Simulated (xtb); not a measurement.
# CH3FGeO (SMILES F[CH]1[O][GeH2]1): GFN1-xTB

What is the vertical singlet–triplet gap of CH3FGeO at GFN1-xTB? 

The calculation is run with xtb 6.7.1.

18 further runs of the same task are left out: 18 set aside as unsound or not needed.

## Step 1: The molecule

The species is CH3FGeO (7 atoms), meant as a singlet with charge 0. As SMILES, `F[CH]1[O][GeH2]1`. The shape is that of a PBE0-D4/def2-TZVP optimisation.

Bond lengths: F1–C2 1.359 Å, C2–O3 1.361 Å, C2–Ge4 1.924 Å, O3–Ge4 1.867 Å, C2–H5 1.092 Å, Ge4–H6 1.528 Å, Ge4–H7 1.525 Å. Some angles: F1–C2–O3 114.5°, F1–C2–Ge4 119.4°, O3–C2–Ge4 66.8°, C2–O3–Ge4 71.2°, C2–Ge4–O3 42.0°, F1–C2–H5 108.9°, O3–C2–H5 117.1°, Ge4–C2–H5 124.0°, C2–Ge4–H6 122.8°, C2–Ge4–H7 119.4°.

## Step 2: Energy and forces at GFN1-xTB

.CHRG

```
0
```

.UHF

```
0
```

mol.coord

```
$coord
      1.172197115105     -3.483710110748      0.938815938714  f
      0.798598260267     -0.968862584096      1.301832327255  c
      2.199830181677      0.548398521366     -0.230735559817  o
     -1.204889377061      0.902722169734     -1.084891768148  ge
      0.854723126168     -0.568429618287      3.325162088892  h
     -2.056399968818      3.621471145233     -0.618318387978  h
     -1.648408098511     -0.180279872289     -3.718225122814  h
$end
```

The run is started by

```console
$ xtb --gfn 1 --grad -- mol.coord > run.log 2> xtb.err
```

Log:

```text
* xtb version 6.7.1
[...]
          :  # basis functions                  28          :
[...]
          :  # electrons                        24          :
[...]
          :  Hamiltonian                  GFN1-xTB          :
[...]
          :  net charge                          0          :
          :  unpaired electrons                  0          :
[...]
   *** convergence criteria satisfied after 12 iterations ***
[...]
         ::                     SUMMARY                     ::
         :::::::::::::::::::::::::::::::::::::::::::::::::::::
         :: total energy             -15.190552747661 Eh    ::
         :: gradient norm              0.031538510829 Eh/a0 ::
         :: HOMO-LUMO gap              4.039989633601 eV    ::
         ::.................................................::
         :: SCC energy               -15.249540567224 Eh    ::
         :: -> electrostatic           0.078976796441 Eh    ::
         :: repulsion energy           0.060512667770 Eh    ::
         :: dispersion energy         -0.001524848207 Eh    ::
         :: halogen bond corr.         0.000000000000 Eh    ::
         :: add. restraining           0.000000000000 Eh    ::
         :: total charge              -0.000000000000 e     ::
         :::::::::::::::::::::::::::::::::::::::::::::::::::::
[...]
        12        2.0000           -0.4233948             -11.5212 (HOMO)
        13                         -0.2749279              -7.4812 (LUMO)
[...]
     #   Z sym  total        # sym  WBO       # sym  WBO       # sym  WBO
 ---------------------------------------------------------------------------
     1   9      1.105 --     2      0.902     4      0.122
     2   6      3.825 --     3      1.036     5      0.942     1      0.902
                             4      0.834
     3   8      2.167 --     4      1.039     2      1.036
     4  32      3.774 --     3      1.039     7      0.875     6      0.873
                             2      0.834     1      0.122
     5   1      1.023 --     2      0.942
     6   1      1.002 --     4      0.873
     7   1      1.001 --     4      0.875
 ---------------------------------------------------------------------------
[...]
          | TOTAL ENERGY              -15.190552747661 Eh   |
          | GRADIENT NORM               0.031538510829 Eh/α |
          | HOMO-LUMO GAP               4.039989633601 eV   |
           -------------------------------------------------
[...]
```

Standard error:

```text
normal termination of xtb
```

Wall time 0.03 s (1 thread of Arm Neoverse N1, shared host).

## Step 3: The triplet at the same level

geom.xyz

```xyz
7

F      0.62030    -1.84350     0.49680
C      0.42260    -0.51270     0.68890
O      1.16410     0.29020    -0.12210
Ge    -0.63760     0.47770    -0.57410
H      0.45230    -0.30080     1.75960
H     -1.08820     1.91640    -0.32720
H     -0.87230    -0.09540    -1.96760
```

The run is started by

```console
$ xtb geom.xyz -u 2 --grad --gfn 1 --parallel 1 > out.txt
```

Log:

```text
* xtb version 6.7.1
[...]
          :  # basis functions                  28          :
[...]
          :  # electrons                        24          :
[...]
          :  Hamiltonian                  GFN1-xTB          :
[...]
          :  net charge                          0          :
          :  unpaired electrons                  2          :
[...]
   *** convergence criteria satisfied after 11 iterations ***
[...]
         ::                     SUMMARY                     ::
         :::::::::::::::::::::::::::::::::::::::::::::::::::::
         :: total energy             -15.032531139727 Eh    ::
         :: gradient norm              0.136758719545 Eh/a0 ::
         :: HOMO-LUMO gap              1.022404592015 eV    ::
         ::.................................................::
         :: SCC energy               -15.091518959292 Eh    ::
         :: -> electrostatic           0.065272672448 Eh    ::
         :: repulsion energy           0.060512667772 Eh    ::
         :: dispersion energy         -0.001524848207 Eh    ::
         :: halogen bond corr.         0.000000000000 Eh    ::
         :: add. restraining           0.000000000000 Eh    ::
         :: total charge              -0.000000000000 e     ::
         :::::::::::::::::::::::::::::::::::::::::::::::::::::
[...]
        13        1.0000           -0.2545274              -6.9260 (HOMO)
        14                         -0.2169547              -5.9036 (LUMO)
[...]
     #   Z sym  total        # sym  WBO       # sym  WBO       # sym  WBO
 ---------------------------------------------------------------------------
     1   9      1.142 --     2      0.965
     2   6      3.546 --     3      1.205     1      0.965     5      0.957
                             4      0.414
     3   8      2.107 --     2      1.205     4      0.719
     4  32      3.058 --     7      0.925     6      0.924     3      0.719
                             2      0.414
     5   1      1.017 --     2      0.957
     6   1      1.003 --     4      0.924
     7   1      1.004 --     4      0.925
 ---------------------------------------------------------------------------
[...]
          | TOTAL ENERGY              -15.032531139727 Eh   |
          | GRADIENT NORM               0.136758719545 Eh/α |
          | HOMO-LUMO GAP               1.022404592015 eV   |
           -------------------------------------------------
[...]
```

Standard error:

```text
normal termination of xtb
```

Wall time 0.032 s (1 thread of Arm Neoverse N1, shared host).

## Step 4: Summary of results

Level: GFN1-xTB.

| quantity | value |
| --- | --- |
| singlet: total energy | -15.19055 Eh |
| singlet: dipole moment | 3.40 D |
| singlet: HOMO energy | -11.52 eV |
| singlet: LUMO energy | -7.48 eV |
| singlet: HOMO–LUMO gap | 4.04 eV |
| singlet: dispersion energy | -4.00 kJ/mol |
| singlet: largest force on an atom | 0.794 eV/Å |
| triplet: total energy | -15.03253 Eh |
| triplet: dipole moment | 1.96 D |
| triplet: HOMO energy (partly filled) | -6.93 eV |
| triplet: LUMO energy | -5.90 eV |
| triplet: dispersion energy | -4.00 kJ/mol |
| triplet: largest force on an atom | 5.363 eV/Å |
| vertical energy of the triplet above the singlet | 4.300 eV |

In words: The method runs without spin polarisation, so open shells lack the exchange term that lowers high spin: such gaps come out too high and can have the wrong sign. The largest force (singlet) is 0.79 eV/Å: the shape isn't a stationary point for this species at this level. At this shape the triplet lies 4.30 eV (99 kcal/mol) above the singlet. Mulliken charges (singlet) run from -0.49 on O3 to +0.40 on C2.
